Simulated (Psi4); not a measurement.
**CHBFO+ (SMILES [O+]#CBF), step by step**

Wanted: a geometry optimisation (BP86-D3(BJ)/def2-TZVP), then the harmonic vibrations of CHBFO+. 

Program for the calculation: Psi4 1.11.

### 1 The structure to begin with

CHBFO+ has 5 atoms, charge +1, and is taken as a singlet. SMILES: `[O+]#CBF`. Geometry: relaxed at GFN2-xTB. The run starts from this shape.

Bond lengths: O1–C2 1.103 Å, C2–B3 1.597 Å, B3–F4 1.267 Å, B3–H5 1.177 Å. Angles: O1–C2–B3 170.6°, C2–B3–F4 119.5°, C2–B3–H5 115.9°, F4–B3–H5 124.6°.

### 2 A structure relaxation at BP86-D3(BJ)/def2-TZVP (density fitting) (run 1)

run_ase.py

```python
import numpy as np
from ase.calculators.psi4 import Psi4
from ase import Atoms
from ase.optimize import BFGS

mol = Atoms(['O', 'C', 'B', 'F', 'H'], positions=[
    [0.493970, -1.218080, 1.588380],
    [0.146750, -0.620160, 0.729320],
    [-0.132910, 0.380610, -0.483230],
    [-1.214410, 0.281190, -1.136490],
    [0.706590, 1.176430, -0.697970],
])
calc = Psi4(atoms=mol, method='bp86-d3bj', basis='def2-TZVP', memory='1600MB', num_threads=1, charge=1, multiplicity=1, label='calc', reference='rks')
mol.calc = calc

opt = BFGS(mol)
done = opt.run(fmax=0.01, steps=60)
print('converged:', done)
for s, p in zip(mol.symbols, mol.positions):
    print(f'{s:2s} {p[0]:12.6f} {p[1]:12.6f} {p[2]:12.6f}')
```

Run with:

```console
$ python run_ase.py
```

calc.dat:

```text
[...]
  Running in c1 symmetry.
[...]
  Nuclear repulsion =   87.109454921466465
[...]
  Multiplicity = 1
[...]
  Nalpha       = 14
  Nbeta        = 14
[...]
    Number of basis functions: 130
[...]
   @DF-RKS iter   1:  -238.35147837885228   -2.13919e-01   3.61174e-03 DIIS/ADIIS
[...]
   @DF-RKS iter  11:  -238.42176591981436   -1.56319e-12   3.68818e-09 DIIS
[...]
    Orbital Energies [Eh]
    ---------------------
    Doubly Occupied:
       1A    -24.579481     2A    -19.185663     3A    -10.340323
       4A     -6.899039     5A     -1.409317     6A     -1.379877
       7A     -0.856859     8A     -0.776113     9A     -0.742110
      10A     -0.732655    11A     -0.732165    12A     -0.688245
      13A     -0.685970    14A     -0.596759
[...]
  @DF-RKS Final Energy:  -238.42176591981436
   => Energetics <=
    Nuclear Repulsion Energy =             87.1094549214664653
    One-Electron Energy =                -491.4000439417391135
    Two-Electron Energy =                 194.3861938102931504
    DFT Exchange-Correlation Energy =     -28.5140459873182515
    Empirical Dispersion Energy =          -0.0033247225166294
    VV10 Nonlocal Energy =                  0.0000000000000000
    Total Energy =                       -238.4217659198143622
[...]
 Multipole Moments:
 ------------------------------------------------------------------------------------
     Multipole            Electronic (a.u.)      Nuclear  (a.u.)        Total (a.u.)
 ------------------------------------------------------------------------------------
 L = 1.  Multiply by 2.5417464519 to convert [e a0] to [Debye]
 Dipole X            :         -1.0210317            1.7497781            0.7287464
 Dipole Y            :          0.0419047            0.2375000            0.2794047
 Dipole Z            :         -0.7523655            0.9854669            0.2331015
 Magnitude           :                                                    0.8145395
[...]
  -Total Gradient:
     Atom            X                  Y                   Z
    ------   -----------------  -----------------  -----------------
       1       -0.000011453532    -0.000015919851    -0.000131220164
       2       -0.000150824532     0.000094036794    -0.000004638088
       3        0.000085841730     0.000121416950    -0.000034500808
       4        0.000061868058     0.000023888408    -0.000030347934
       5        0.000082961788     0.000017854291    -0.000002137276
[...]
```

The script printed:

```text
Step     Time          Energy          fmax
BFGS:    0 hh:mm:ss    -6487.660817        2.416652
BFGS:    1 hh:mm:ss    -6487.630653        5.050390
BFGS:    2 hh:mm:ss    -6487.742399        1.001189
BFGS:    3 hh:mm:ss    -6487.768443        0.574288
BFGS:    4 hh:mm:ss    -6487.779416        0.420611
BFGS:    5 hh:mm:ss    -6487.780787        0.067438
BFGS:    6 hh:mm:ss    -6487.780966        0.067223
BFGS:    7 hh:mm:ss    -6487.782338        0.188652
BFGS:    8 hh:mm:ss    -6487.783798        0.269839
BFGS:    9 hh:mm:ss    -6487.785360        0.241057
BFGS:   10 hh:mm:ss    -6487.786267        0.103632
BFGS:   11 hh:mm:ss    -6487.786491        0.059866
BFGS:   12 hh:mm:ss    -6487.786579        0.053998
BFGS:   13 hh:mm:ss    -6487.786667        0.042801
BFGS:   14 hh:mm:ss    -6487.786697        0.016645
BFGS:   15 hh:mm:ss    -6487.786709        0.009143
converged: True
O      0.449630    -1.285750     1.620160
C      0.176055    -0.622102     0.760074
B     -0.126357     0.443513    -0.538098
F     -1.253642     0.217772    -1.102437
H      0.735810     1.236819    -0.741887
```

Wall time 64 s (1 thread of Intel Xeon 6975P-C (Granite Rapids), shared host); peak memory 0.9 GiB.

The path in brief:

```
step  energy from the first frame kept (eV)  largest force (eV/Å)
   0                                 0.0000                2.4167
   1                                 0.0302                5.0504
   2                                -0.0816                1.0012
   3                                -0.1076                0.5743
   4                                -0.1186                0.4206
   5                                -0.1200                0.0674
   6                                -0.1201                0.0672
   7                                -0.1215                0.1887
   8                                -0.1230                0.2698
   9                                -0.1245                0.2411
  10                                -0.1255                0.1036
  11                                -0.1257                0.0599
  12                                -0.1258                0.0540
  13                                -0.1259                0.0428
  14                                -0.1259                0.0166
  15                                -0.1259                0.0091
```

After the run. Bond lengths: O1–C2 1.120 Å, C2–B3 1.707 Å, B3–F4 1.281 Å, B3–H5 1.189 Å. Angles: O1–C2–B3 175.7°, C2–B3–F4 112.4°, C2–B3–H5 114.7°, F4–B3–H5 132.9°.

### 3 The harmonic vibrations at BP86-D3(BJ)/def2-TZVP (density fitting) (run 2)

chbfo_ase.py

```python
import numpy as np
from ase.calculators.psi4 import Psi4
from ase import Atoms
from ase.vibrations import Vibrations

a = Atoms(['O', 'C', 'B', 'F', 'H'], positions=[
    [0.466598, -1.259363, 1.605315],
    [0.193024, -0.595715, 0.745229],
    [-0.109389, 0.469901, -0.552943],
    [-1.236673, 0.244160, -1.117282],
    [0.752779, 1.263207, -0.756732],
])
calc = Psi4(atoms=a, method='bp86-d3bj2b', basis='def2-TZVP', memory='1600MB', num_threads=1, charge=1, multiplicity=1, label='calc', reference='rks')
a.calc = calc

vib = Vibrations(a, delta=0.005)
vib.run()
vib.summary()
```

Run with:

```console
$ python chbfo_ase.py
```

calc.dat:

```text
[...]
  Running in c1 symmetry.
[...]
  Nuclear repulsion =   87.113094340062389
[...]
  Multiplicity = 1
[...]
  Nalpha       = 14
  Nbeta        = 14
[...]
    Number of basis functions: 130
[...]
   @DF-RKS iter   1:  -238.35149230568931   -2.13855e-01   3.61102e-03 DIIS/ADIIS
[...]
   @DF-RKS iter  11:  -238.42176445415703   -1.70530e-12   3.68015e-09 DIIS
[...]
    Orbital Energies [Eh]
    ---------------------
    Doubly Occupied:
       1A    -24.579572     2A    -19.185577     3A    -10.340203
       4A     -6.899043     5A     -1.409393     6A     -1.379799
       7A     -0.856841     8A     -0.776098     9A     -0.742133
      10A     -0.732587    11A     -0.732113    12A     -0.688342
      13A     -0.686031    14A     -0.596893
[...]
  @DF-RKS Final Energy:  -238.42176445415703
   => Energetics <=
    Nuclear Repulsion Energy =             87.1130943400623892
    One-Electron Energy =                -491.4070224901838628
    Two-Electron Energy =                 194.3898181397708811
    DFT Exchange-Correlation Energy =     -28.5143292677301368
    Empirical Dispersion Energy =          -0.0033251760762754
    VV10 Nonlocal Energy =                  0.0000000000000000
    Total Energy =                       -238.4217644541570280
[...]
 Multipole Moments:
 ------------------------------------------------------------------------------------
     Multipole            Electronic (a.u.)      Nuclear  (a.u.)        Total (a.u.)
 ------------------------------------------------------------------------------------
 L = 1.  Multiply by 2.5417464519 to convert [e a0] to [Debye]
 Dipole X            :         -1.0210211            1.7497782            0.7287570
 Dipole Y            :          0.0421562            0.2375000            0.2796562
 Dipole Z            :         -0.7582707            0.9902368            0.2319662
 Magnitude           :                                                    0.8143112
[...]
  -Total Gradient:
     Atom            X                  Y                   Z
    ------   -----------------  -----------------  -----------------
       1       -0.000030628652    -0.000028676409    -0.000159689206
       2       -0.000092354348     0.000251604683    -0.000003544160
       3        0.000371384068     0.000351694254    -0.000412407116
       4       -0.000057392756    -0.000033831923     0.000066883057
       5       -0.000122816470    -0.000298081591     0.000307890660
[...]
```

Standard output:

```text
---------------------
  #    meV     cm^-1
---------------------
  0    1.2i      9.4i
  1    0.9i      7.6i
  2    0.7i      5.4i
  3    0.5i      4.0i
  4    0.1       0.9
  5    2.0      16.0
  6   19.4     156.7
  7   31.5     253.7
  8   53.7     433.0
  9   77.0     620.7
 10  100.3     809.2
 11  124.4    1003.1
 12  175.1    1412.5
 13  282.5    2278.7
 14  334.9    2701.5
---------------------
Zero-point energy: 0.600 eV
```

Wall time 2 min (1 thread of Intel Xeon 6975P-C (Granite Rapids), shared host); peak memory 1.2 GiB.

### 4 Summary of results

```
                                             quantity          value
run 1, BP86-D3(BJ)/def2-TZVP: total energy at the end  -238.42177 Eh
            run 1, BP86-D3(BJ)/def2-TZVP: HOMO energy      -16.24 eV
            run 1, BP86-D3(BJ)/def2-TZVP: LUMO energy      -11.50 eV
          run 1, BP86-D3(BJ)/def2-TZVP: HOMO–LUMO gap        4.73 eV
      run 1, BP86-D3(BJ)/def2-TZVP: dispersion energy   -8.73 kJ/mol
```

In words: The optimisation (run 1, BP86-D3(BJ)/def2-TZVP) took 15 steps and changed the energy by -0.126 eV.
